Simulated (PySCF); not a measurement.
# C₄H₅F₃: core binding energies at several levels of theory

Aim: compute the core binding energies of C₄H₅F₃ (`C=CCC(F)(F)F`) at several levels, and see how far they spread and what each costs.

Computed with PySCF 2.14.0, with density-fitted response routines of our own, on a single molecule in the gas phase. Atoms count from 0, in the outputs and in this text.

## 1. The molecule as given

12 atoms, charge 0, multiplicity 1; geometry from: GFN2-xTB. The atoms were then displaced at random by about 0.01 Å, so the start is not that level's minimum.

Bonds of the start (Å): C0–C1 1.29, C1–C2 1.49, C2–C3 1.56, C3–F4 1.32, C3–F5 1.33, C3–F6 1.34, C0–H7 1.08, C0–H8 1.07, C1–H9 1.09, C2–H10 1.10, C2–H11 1.07.

## 2. Geometry optimisation at PBE0-D3(BJ)/def2-SVP

Job settings and geometry (Å):

```
{"job": {"xc": "PBE0", "basis": "def2-SVP", "d3": "d3bj", "grid": 1, "shake": 0.01, "kind": "geom"}, "charge": 0, "multiplicity": 1}
C     -1.964540     0.192620     0.240880
C     -0.783040    -0.189910     0.576190
C      0.272630    -0.549110    -0.418440
C      1.573500     0.287790    -0.181880
F      2.521720    -0.049020    -1.043430
F      2.039950     0.135380     1.052610
F      1.330020     1.595830    -0.339170
H     -2.710560     0.474050     0.969910
H     -2.286860     0.315680    -0.774630
H     -0.492910    -0.273290     1.627270
H      0.574070    -1.598130    -0.291090
H     -0.034300    -0.370150    -1.427240
```

Launch:

```console
OMP_NUM_THREADS=1 python probes_run.py task.json out
```

One launch serves the whole session: the jobs run in the order shown.

What it wrote:

```text
step   0  E = -454.14748742  max force = 0.053507
step   1  E = -454.15304279  max force = 0.006348
step   2  E = -454.15334016  max force = 0.002788
step   3  E = -454.15340455  max force = 0.001784
step   4  E = -454.15341507  max force = 0.001766
step   5  E = -454.15345051  max force = 0.000478
step   6  E = -454.15346408  max force = 0.000540
step   7  E = -454.15348212  max force = 0.000593
step   8  E = -454.15348759  max force = 0.000336
optimisation converged
```

It took 44 s on 1 thread of Arm Neoverse V2, shared host; peak memory 0.52 GiB.

Step by step:

```tsv
step	energy from step 0 (eV)	largest force component (eV/Å)
0	0.0000	2.7514
1	-0.1512	0.3264
2	-0.1593	0.1434
3	-0.1610	0.0917
4	-0.1613	0.0908
5	-0.1623	0.0246
6	-0.1626	0.0278
7	-0.1631	0.0305
8	-0.1633	0.0173
```

Distances of close pairs at the start and the end, largest changes first:

```tsv
bond	before (Å)	after (Å)	change (Å)
C2–C3	1.565	1.509	-0.055
C0–C1	1.286	1.332	+0.046
C2–H11	1.070	1.100	+0.030
C0–H8	1.073	1.095	+0.022
C0–H7	1.080	1.093	+0.012
C3–F4	1.325	1.336	+0.011
C3–F5	1.328	1.339	+0.011
C3–F6	1.340	1.334	-0.005
```

The end geometry stands in the next job.

```tsv
at the end point	value
point group (found at 0.08 Å tolerance)	C1
rotational constants (GHz, main isotopes)	5.005, 1.656, 1.634
dipole moment (D)	2.07
```

## 3. X-ray photoelectron lines: SCAN, X2C

Job settings and geometry (Å):

```
{"job": {"kind": "xps"}, "charge": 0, "multiplicity": 1}
C     -1.980388     0.384495     0.210397
C     -0.797096    -0.113723     0.564819
C      0.266141    -0.538878    -0.396413
C      1.588647     0.147508    -0.155740
F      2.508023    -0.266020    -1.032437
F      2.058852    -0.113470     1.071027
F      1.489201     1.473200    -0.271545
H     -2.722410     0.665664     0.961535
H     -2.251368     0.529046    -0.840429
H     -0.558902    -0.240584     1.627099
H      0.462311    -1.620592    -0.309030
H     -0.027375    -0.335486    -1.436854
```

Level: delta-SCF UKS SCAN, pcX-2 on the ionised atom, pcseg-1 elsewhere, spin-free X2C.

What it wrote:

```text
ground state, core basis on atom 0 (C), 154 functions
  cycle   1  E = -454.92730982  |g| = 8.36e-01
  cycle   2  E = -454.73796771  |g| = 1.36e+00
  cycle   3  E = -455.05319457  |g| = 1.20e-01
  cycle   4  E = -455.05583129  |g| = 5.91e-02
  cycle   5  E = -455.05659308  |g| = 2.63e-02
  cycle   6  E = -455.05676076  |g| = 4.43e-03
  cycle   7  E = -455.05676743  |g| = 1.65e-03
  cycle   8  E = -455.05676575  |g| = 4.66e-04
  E(ground) = -455.05473917 Eh
hole in C 1s of atom 0
  cycle   1  E = -443.79922272  |g| = 1.50e+00
  cycle   2  E = -443.05386785  |g| = 1.83e+00
  cycle   3  E = -444.29647542  |g| = 4.02e-01
  cycle   4  E = -444.35378820  |g| = 1.96e-01
  cycle   5  E = -444.36999036  |g| = 6.72e-02
  cycle   6  E = -444.37160938  |g| = 2.27e-02
  cycle   7  E = -444.37181391  |g| = 7.14e-03
  cycle   8  E = -444.37186157  |g| = 4.56e-03
  cycle   9  E = -444.37187934  |g| = 2.59e-03
  cycle  10  E = -444.37189099  |g| = 1.56e-03
  cycle  11  E = -444.37189218  |g| = 5.15e-04
  cycle  12  E = -444.37189187  |g| = 2.81e-04
  E(ion) = -444.36989403 Eh   <S^2> = 0.7925   hole on atom = 1.000   binding energy = 290.749 eV
ground state, core basis on atom 1 (C), 154 functions
  cycle   1  E = -455.05745689  |g| = 6.20e-02
  cycle   2  E = -455.05673278  |g| = 5.93e-02
  cycle   3  E = -455.05725885  |g| = 3.92e-02
  cycle   4  E = -455.05767067  |g| = 5.67e-03
  cycle   5  E = -455.05767715  |g| = 8.98e-04
  cycle   6  E = -455.05767841  |g| = 2.86e-04
  E(ground) = -455.05596454 Eh
hole in C 1s of atom 1
  cycle   1  E = -443.78691005  |g| = 1.51e+00
  cycle   2  E = -443.01965723  |g| = 1.89e+00
  cycle   3  E = -444.24242141  |g| = 5.02e-01
  cycle   4  E = -444.31420594  |g| = 2.83e-01
  cycle   5  E = -444.35563376  |g| = 6.03e-02
  cycle   6  E = -444.35718673  |g| = 2.11e-02
  cycle   7  E = -444.35740757  |g| = 1.21e-02
  cycle   8  E = -444.35752370  |g| = 5.70e-03
  cycle   9  E = -444.35758260  |g| = 3.70e-03
  cycle  10  E = -444.35761939  |g| = 2.93e-03
  cycle  11  E = -444.35763174  |g| = 1.74e-03
  cycle  12  E = -444.35763674  |g| = 6.74e-04
  cycle  13  E = -444.35763697  |g| = 3.15e-04
  E(ion) = -444.35564192 Eh   <S^2> = 0.8166   hole on atom = 1.000   binding energy = 291.171 eV
ground state, core basis on atom 2 (C), 154 functions
  cycle   1  E = -455.05660169  |g| = 5.92e-02
  cycle   2  E = -455.05638821  |g| = 3.56e-02
  cycle   3  E = -455.05634892  |g| = 3.69e-02
  cycle   4  E = -455.05670247  |g| = 8.15e-03
  cycle   5  E = -455.05671883  |g| = 3.96e-04
  E(ground) = -455.05495481 Eh
hole in C 1s of atom 2
  cycle   1  E = -443.77280907  |g| = 1.51e+00
  cycle   2  E = -442.96044605  |g| = 1.93e+00
  cycle   3  E = -444.22368120  |g| = 4.93e-01
  cycle   4  E = -444.26909647  |g| = 3.52e-01
  cycle   5  E = -444.32728786  |g| = 6.85e-02
  cycle   6  E = -444.32900215  |g| = 3.63e-02
  cycle   7  E = -444.32953850  |g| = 8.81e-03
  cycle   8  E = -444.32957250  |g| = 4.24e-03
  cycle   9  E = -444.32958716  |g| = 1.78e-03
  cycle  10  E = -444.32959438  |g| = 1.51e-03
  cycle  11  E = -444.32960098  |g| = 1.09e-03
  cycle  12  E = -444.32960501  |g| = 8.58e-04
  cycle  13  E = -444.32961004  |g| = 5.75e-04
  cycle  14  E = -444.32961346  |g| = 2.58e-04
  E(ion) = -444.32849844 Eh   <S^2> = 0.7707   hole on atom = 1.000   binding energy = 291.882 eV
ground state, core basis on atom 3 (C), 154 functions
  cycle   1  E = -455.06839147  |g| = 6.28e-02
  cycle   2  E = -455.06827856  |g| = 3.82e-02
  cycle   3  E = -455.06838045  |g| = 3.06e-02
  cycle   4  E = -455.06854027  |g| = 4.39e-03
  cycle   5  E = -455.06854362  |g| = 1.54e-03
  cycle   6  E = -455.06854370  |g| = 4.06e-04
  E(ground) = -455.06584664 Eh
hole in C 1s of atom 3
  cycle   1  E = -443.57445751  |g| = 1.50e+00
  cycle   2  E = -436.28115782  |g| = 3.57e+00
  cycle   3  E = -443.72157454  |g| = 8.52e-01
  cycle   4  E = -444.01568178  |g| = 4.95e-01
  cycle   5  E = -444.08945004  |g| = 1.99e-01
  cycle   6  E = -444.10046542  |g| = 1.20e-01
  cycle   7  E = -444.10737533  |g| = 2.55e-02
  cycle   8  E = -444.10761307  |g| = 1.01e-02
  cycle   9  E = -444.10766313  |g| = 4.23e-03
  cycle  10  E = -444.10766745  |g| = 2.38e-03
  cycle  11  E = -444.10767340  |g| = 9.03e-04
  cycle  12  E = -444.10767390  |g| = 6.28e-04
  cycle  13  E = -444.10767424  |g| = 4.46e-04
  E(ion) = -444.10798876 Eh   <S^2> = 0.7716   hole on atom = 1.000   binding energy = 298.179 eV
ground state, core basis on atom 4 (F), 154 functions
  cycle   1  E = -455.10011667  |g| = 1.18e-01
  cycle   2  E = -455.09973806  |g| = 6.58e-02
  cycle   3  E = -455.09976633  |g| = 6.47e-02
  cycle   4  E = -455.10033034  |g| = 3.47e-03
  cycle   5  E = -455.10033128  |g| = 8.89e-04
  cycle   6  E = -455.10033246  |g| = 2.45e-04
  E(ground) = -455.10003061 Eh
hole in F 1s of atom 4
  cycle   1  E = -428.70979185  |g| = 2.58e+00
  cycle   2  E = -426.98602373  |g| = 2.62e+00
  cycle   3  E = -428.86222927  |g| = 1.18e+00
  cycle   4  E = -429.55302209  |g| = 3.32e-01
  cycle   5  E = -429.56401132  |g| = 2.42e-01
  cycle   6  E = -429.58697891  |g| = 9.54e-02
  cycle   7  E = -429.59133586  |g| = 2.56e-02
  cycle   8  E = -429.59160293  |g| = 8.56e-03
  cycle   9  E = -429.59163405  |g| = 2.49e-03
  cycle  10  E = -429.59163527  |g| = 8.17e-04
  cycle  11  E = -429.59163700  |g| = 3.47e-04
  E(ion) = -429.59870378 Eh   <S^2> = 0.7572   hole on atom = 1.000   binding energy = 693.926 eV
```

Wall time 33 s (1 thread of Arm Neoverse V2, shared host); peak memory 0.53 GiB.

Binding energies by hole, beside the orbital energy of the ground state; the difference holds orbital relaxation and, for a density functional, its self-interaction error:

```tsv
hole	stands for	environment	ΔSCF (eV)	−ε (eV)	⟨S²⟩
C1s on C0	C0	terminal =CH2 carbon	290.75	274.0	0.793
C1s on C1	C1	alkene CH	291.17	274.3	0.817
C1s on C2	C2	allylic sp3 CH2	291.88	274.7	0.771
C1s on C3	C3	CF3 carbon	298.18	280.4	0.772
F1s on F4	F4, F5, F6	fluorine of a CF3 group	693.93	667.7	0.757
```

Each hole run stands for the others of its class of like atoms.

## 4. Core holes by ΔSCF: B3LYP, X2C

Same as in step 3 but for these lines:

```diff
@@ -1,2 +1,2 @@
-{"job": {"kind": "xps"}, "charge": 0, "multiplicity": 1}
+{"job": {"kind": "xps", "xc": "B3LYP"}, "charge": 0, "multiplicity": 1}
 C     -1.980388     0.384495     0.210397
```

With the program's defaults for keys left out, this is: delta-SCF UKS B3LYP, pcX-2 on the ionised atom, pcseg-1 elsewhere, spin-free X2C.

What it wrote:

```text
ground state, core basis on atom 0 (C), 154 functions
  cycle   1  E = -455.06379035  |g| = 8.60e-01
  cycle   2  E = -454.90626200  |g| = 1.32e+00
  cycle   3  E = -455.19884170  |g| = 8.76e-02
  cycle   4  E = -455.20006724  |g| = 5.14e-02
  cycle   5  E = -455.20067671  |g| = 1.66e-02
  cycle   6  E = -455.20074016  |g| = 2.70e-03
  cycle   7  E = -455.20074168  |g| = 3.47e-04
  E(ground) = -455.20083463 Eh
hole in C 1s of atom 0
  cycle   1  E = -443.94669632  |g| = 1.51e+00
  cycle   2  E = -443.38502305  |g| = 1.76e+00
  cycle   3  E = -444.46170846  |g| = 3.29e-01
  cycle   4  E = -444.49713775  |g| = 1.64e-01
  cycle   5  E = -444.50971697  |g| = 3.33e-02
  cycle   6  E = -444.51019346  |g| = 1.08e-02
  cycle   7  E = -444.51024757  |g| = 3.60e-03
  cycle   8  E = -444.51026701  |g| = 2.23e-03
  cycle   9  E = -444.51027431  |g| = 1.02e-03
  cycle  10  E = -444.51027834  |g| = 5.26e-04
  cycle  11  E = -444.51027800  |g| = 1.96e-04
  E(ion) = -444.51033690 Eh   <S^2> = 0.7706   hole on atom = 1.000   binding energy = 290.903 eV
ground state, core basis on atom 1 (C), 154 functions
  cycle   1  E = -455.20139793  |g| = 4.36e-02
  cycle   2  E = -455.20125609  |g| = 2.96e-02
  cycle   3  E = -455.20132264  |g| = 2.44e-02
  cycle   4  E = -455.20147036  |g| = 2.84e-03
  cycle   5  E = -455.20147257  |g| = 1.84e-04
  E(ground) = -455.20168431 Eh
hole in C 1s of atom 1
  cycle   1  E = -443.93554890  |g| = 1.52e+00
  cycle   2  E = -443.29812029  |g| = 1.83e+00
  cycle   3  E = -444.42601388  |g| = 3.99e-01
  cycle   4  E = -444.47506748  |g| = 2.07e-01
  cycle   5  E = -444.49617090  |g| = 3.41e-02
  cycle   6  E = -444.49669420  |g| = 1.18e-02
  cycle   7  E = -444.49677025  |g| = 4.67e-03
  cycle   8  E = -444.49680298  |g| = 2.52e-03
  cycle   9  E = -444.49682051  |g| = 1.33e-03
  cycle  10  E = -444.49682588  |g| = 7.06e-04
  cycle  11  E = -444.49682615  |g| = 3.09e-04
  E(ion) = -444.49700797 Eh   <S^2> = 0.7756   hole on atom = 1.000   binding energy = 291.289 eV
ground state, core basis on atom 2 (C), 154 functions
  cycle   1  E = -455.20039083  |g| = 4.22e-02
  cycle   2  E = -455.20038255  |g| = 1.53e-02
  cycle   3  E = -455.20039738  |g| = 1.31e-02
  cycle   4  E = -455.20043182  |g| = 1.78e-03
  cycle   5  E = -455.20043316  |g| = 2.61e-04
  E(ground) = -455.20047251 Eh
hole in C 1s of atom 2
  cycle   1  E = -443.92176766  |g| = 1.52e+00
  cycle   2  E = -443.32963671  |g| = 1.80e+00
  cycle   3  E = -444.41130615  |g| = 3.75e-01
  cycle   4  E = -444.44176650  |g| = 2.53e-01
  cycle   5  E = -444.46983133  |g| = 3.70e-02
  cycle   6  E = -444.47037350  |g| = 1.63e-02
  cycle   7  E = -444.47048104  |g| = 3.65e-03
  cycle   8  E = -444.47048738  |g| = 1.25e-03
  cycle   9  E = -444.47048918  |g| = 4.48e-04
  E(ion) = -444.47057070 Eh   <S^2> = 0.7593   hole on atom = 1.000   binding energy = 291.975 eV
ground state, core basis on atom 3 (C), 154 functions
  cycle   1  E = -455.21124800  |g| = 5.46e-02
  cycle   2  E = -455.21108887  |g| = 4.91e-02
  cycle   3  E = -455.21147160  |g| = 1.48e-02
  cycle   4  E = -455.21150329  |g| = 3.86e-03
  cycle   5  E = -455.21150601  |g| = 3.76e-04
  E(ground) = -455.21149122 Eh
hole in C 1s of atom 3
  cycle   1  E = -443.72087169  |g| = 1.51e+00
  cycle   2  E = -437.69269543  |g| = 3.56e+00
  cycle   3  E = -444.02048625  |g| = 6.64e-01
  cycle   4  E = -444.18762204  |g| = 4.07e-01
  cycle   5  E = -444.24398178  |g| = 1.16e-01
  cycle   6  E = -444.24784898  |g| = 5.79e-02
  cycle   7  E = -444.24945679  |g| = 1.28e-02
  cycle   8  E = -444.24951030  |g| = 4.75e-03
  cycle   9  E = -444.24952266  |g| = 1.26e-03
  cycle  10  E = -444.24952301  |g| = 9.60e-04
  cycle  11  E = -444.24952444  |g| = 3.38e-04
  E(ion) = -444.24960414 Eh   <S^2> = 0.7614   hole on atom = 1.000   binding energy = 298.288 eV
ground state, core basis on atom 4 (F), 154 functions
  cycle   1  E = -455.24948385  |g| = 8.48e-02
  cycle   2  E = -455.24925417  |g| = 5.55e-02
  cycle   3  E = -455.24948817  |g| = 3.72e-02
  cycle   4  E = -455.24967487  |g| = 2.13e-03
  cycle   5  E = -455.24967469  |g| = 9.34e-04
  cycle   6  E = -455.24967491  |g| = 1.71e-04
  E(ground) = -455.24956970 Eh
hole in F 1s of atom 4
  cycle   1  E = -428.87057969  |g| = 2.60e+00
  cycle   2  E = -427.81581033  |g| = 2.54e+00
  cycle   3  E = -429.41034898  |g| = 8.48e-01
  cycle   4  E = -429.72057653  |g| = 3.26e-01
  cycle   5  E = -429.75165604  |g| = 1.44e-01
  cycle   6  E = -429.75820281  |g| = 4.72e-02
  cycle   7  E = -429.75911475  |g| = 1.52e-02
  cycle   8  E = -429.75921756  |g| = 3.72e-03
  cycle   9  E = -429.75922486  |g| = 8.25e-04
  cycle  10  E = -429.75922495  |g| = 2.19e-04
  E(ion) = -429.75914256 Eh   <S^2> = 0.7548   hole on atom = 1.000   binding energy = 693.630 eV
```

Wall time 35 s (1 thread of Arm Neoverse V2, shared host); peak memory 0.63 GiB.

The holes in one table. −ε is the ground-state orbital energy:

```tsv
hole	stands for	environment	ΔSCF (eV)	−ε (eV)	⟨S²⟩
C1s on C0	C0	terminal =CH2 carbon	290.90	277.3	0.771
C1s on C1	C1	alkene CH	291.29	277.6	0.776
C1s on C2	C2	allylic sp3 CH2	291.98	278.0	0.759
C1s on C3	C3	CF3 carbon	298.29	283.8	0.761
F1s on F4	F4, F5, F6	fluorine of a CF3 group	693.63	673.1	0.755
```

Each hole run stands for the others of its class of like atoms.

## 5. X-ray photoelectron lines: PBE0, X2C

Same as in step 4 but for these lines:

```diff
@@ -1,2 +1,2 @@
-{"job": {"kind": "xps", "xc": "B3LYP"}, "charge": 0, "multiplicity": 1}
+{"job": {"kind": "xps", "xc": "PBE0"}, "charge": 0, "multiplicity": 1}
 C     -1.980388     0.384495     0.210397
```

Level: delta-SCF UKS PBE0, pcX-2 on the ionised atom, pcseg-1 elsewhere, spin-free X2C.

What it wrote:

```text
ground state, core basis on atom 0 (C), 154 functions
  cycle   1  E = -454.59760673  |g| = 8.15e-01
  cycle   2  E = -454.48917863  |g| = 1.17e+00
  cycle   3  E = -454.72037485  |g| = 7.55e-02
  cycle   4  E = -454.72125177  |g| = 4.36e-02
  cycle   5  E = -454.72169359  |g| = 1.31e-02
  cycle   6  E = -454.72173204  |g| = 2.38e-03
  cycle   7  E = -454.72173381  |g| = 2.53e-04
  E(ground) = -454.72176700 Eh
hole in C 1s of atom 0
  cycle   1  E = -443.48845773  |g| = 1.51e+00
  cycle   2  E = -443.06259328  |g| = 1.64e+00
  cycle   3  E = -444.00584789  |g| = 3.19e-01
  cycle   4  E = -444.04091432  |g| = 1.50e-01
  cycle   5  E = -444.05154157  |g| = 2.85e-02
  cycle   6  E = -444.05192553  |g| = 9.89e-03
  cycle   7  E = -444.05199125  |g| = 4.18e-03
  cycle   8  E = -444.05202945  |g| = 2.67e-03
  cycle   9  E = -444.05204591  |g| = 1.31e-03
  cycle  10  E = -444.05205032  |g| = 5.70e-04
  cycle  11  E = -444.05205093  |g| = 2.25e-04
  E(ion) = -444.05205653 Eh   <S^2> = 0.7802   hole on atom = 1.000   binding energy = 290.338 eV
ground state, core basis on atom 1 (C), 154 functions
  cycle   1  E = -454.72296540  |g| = 5.98e-02
  cycle   2  E = -454.72281201  |g| = 3.10e-02
  cycle   3  E = -454.72279405  |g| = 3.20e-02
  cycle   4  E = -454.72305293  |g| = 1.26e-03
  cycle   5  E = -454.72305183  |g| = 2.08e-04
  E(ground) = -454.72318293 Eh
hole in C 1s of atom 1
  cycle   1  E = -443.47685332  |g| = 1.52e+00
  cycle   2  E = -442.97486925  |g| = 1.71e+00
  cycle   3  E = -443.97346242  |g| = 3.79e-01
  cycle   4  E = -444.02153696  |g| = 1.79e-01
  cycle   5  E = -444.03725364  |g| = 2.99e-02
  cycle   6  E = -444.03770267  |g| = 1.08e-02
  cycle   7  E = -444.03779480  |g| = 5.24e-03
  cycle   8  E = -444.03785765  |g| = 3.21e-03
  cycle   9  E = -444.03789770  |g| = 1.66e-03
  cycle  10  E = -444.03790704  |g| = 7.59e-04
  cycle  11  E = -444.03790798  |g| = 3.29e-04
  E(ion) = -444.03801254 Eh   <S^2> = 0.7890   hole on atom = 1.000   binding energy = 290.758 eV
ground state, core basis on atom 2 (C), 154 functions
  cycle   1  E = -454.72235295  |g| = 5.88e-02
  cycle   2  E = -454.72234463  |g| = 1.67e-02
  cycle   3  E = -454.72234690  |g| = 1.66e-02
  cycle   4  E = -454.72240836  |g| = 2.79e-03
  cycle   5  E = -454.72240990  |g| = 3.38e-04
  E(ground) = -454.72238864 Eh
hole in C 1s of atom 2
  cycle   1  E = -443.46468317  |g| = 1.52e+00
  cycle   2  E = -443.02223897  |g| = 1.67e+00
  cycle   3  E = -443.95971001  |g| = 3.53e-01
  cycle   4  E = -443.99116519  |g| = 2.17e-01
  cycle   5  E = -444.01157705  |g| = 3.09e-02
  cycle   6  E = -444.01196957  |g| = 1.27e-02
  cycle   7  E = -444.01203674  |g| = 3.25e-03
  cycle   8  E = -444.01204268  |g| = 1.34e-03
  cycle   9  E = -444.01204556  |g| = 4.61e-04
  E(ion) = -444.01205450 Eh   <S^2> = 0.7622   hole on atom = 1.000   binding energy = 291.443 eV
ground state, core basis on atom 3 (C), 154 functions
  cycle   1  E = -454.73408400  |g| = 6.81e-02
  cycle   2  E = -454.73399593  |g| = 4.43e-02
  cycle   3  E = -454.73426944  |g| = 2.13e-02
  cycle   4  E = -454.73434409  |g| = 3.67e-03
  cycle   5  E = -454.73434517  |g| = 3.53e-04
  E(ground) = -454.73428504 Eh
hole in C 1s of atom 3
  cycle   1  E = -443.26657819  |g| = 1.51e+00
  cycle   2  E = -438.90722165  |g| = 3.15e+00
  cycle   3  E = -443.59577759  |g| = 6.13e-01
  cycle   4  E = -443.75434563  |g| = 3.19e-01
  cycle   5  E = -443.78841284  |g| = 1.09e-01
  cycle   6  E = -443.79194351  |g| = 4.58e-02
  cycle   7  E = -443.79282898  |g| = 1.00e-02
  cycle   8  E = -443.79286467  |g| = 4.59e-03
  cycle   9  E = -443.79287807  |g| = 1.50e-03
  cycle  10  E = -443.79287865  |g| = 1.15e-03
  cycle  11  E = -443.79288005  |g| = 3.76e-04
  E(ion) = -443.79290352 Eh   <S^2> = 0.7656   hole on atom = 1.000   binding energy = 297.730 eV
ground state, core basis on atom 4 (F), 154 functions
  cycle   1  E = -454.77134673  |g| = 1.11e-01
  cycle   2  E = -454.77118243  |g| = 5.09e-02
  cycle   3  E = -454.77126061  |g| = 4.59e-02
  cycle   4  E = -454.77154686  |g| = 1.89e-03
  cycle   5  E = -454.77154729  |g| = 7.95e-04
  cycle   6  E = -454.77154730  |g| = 1.49e-04
  E(ground) = -454.77141079 Eh
hole in F 1s of atom 4
  cycle   1  E = -428.41049367  |g| = 2.59e+00
  cycle   2  E = -428.11429571  |g| = 2.21e+00
  cycle   3  E = -429.16969943  |g| = 5.63e-01
  cycle   4  E = -429.26484066  |g| = 3.18e-01
  cycle   5  E = -429.30049388  |g| = 6.97e-02
  cycle   6  E = -429.30194363  |g| = 2.40e-02
  cycle   7  E = -429.30218599  |g| = 7.16e-03
  cycle   8  E = -429.30220934  |g| = 2.20e-03
  cycle   9  E = -429.30221154  |g| = 3.78e-04
  E(ion) = -429.30209606 Eh   <S^2> = 0.7554   hole on atom = 1.000   binding energy = 693.055 eV
```

It took 33 s on 1 thread of Arm Neoverse V2, shared host; peak memory 0.59 GiB.

Binding energies by hole, beside the orbital energy of the ground state; the difference holds orbital relaxation and, for a density functional, its self-interaction error:

```tsv
hole	stands for	environment	ΔSCF (eV)	−ε (eV)	⟨S²⟩
C1s on C0	C0	terminal =CH2 carbon	290.34	278.7	0.780
C1s on C1	C1	alkene CH	290.76	279.0	0.789
C1s on C2	C2	allylic sp3 CH2	291.44	279.4	0.762
C1s on C3	C3	CF3 carbon	297.73	285.1	0.766
F1s on F4	F4, F5, F6	fluorine of a CF3 group	693.06	675.5	0.755
```

Each hole run stands for the others of its class of like atoms.

[end of part 1 of 3]
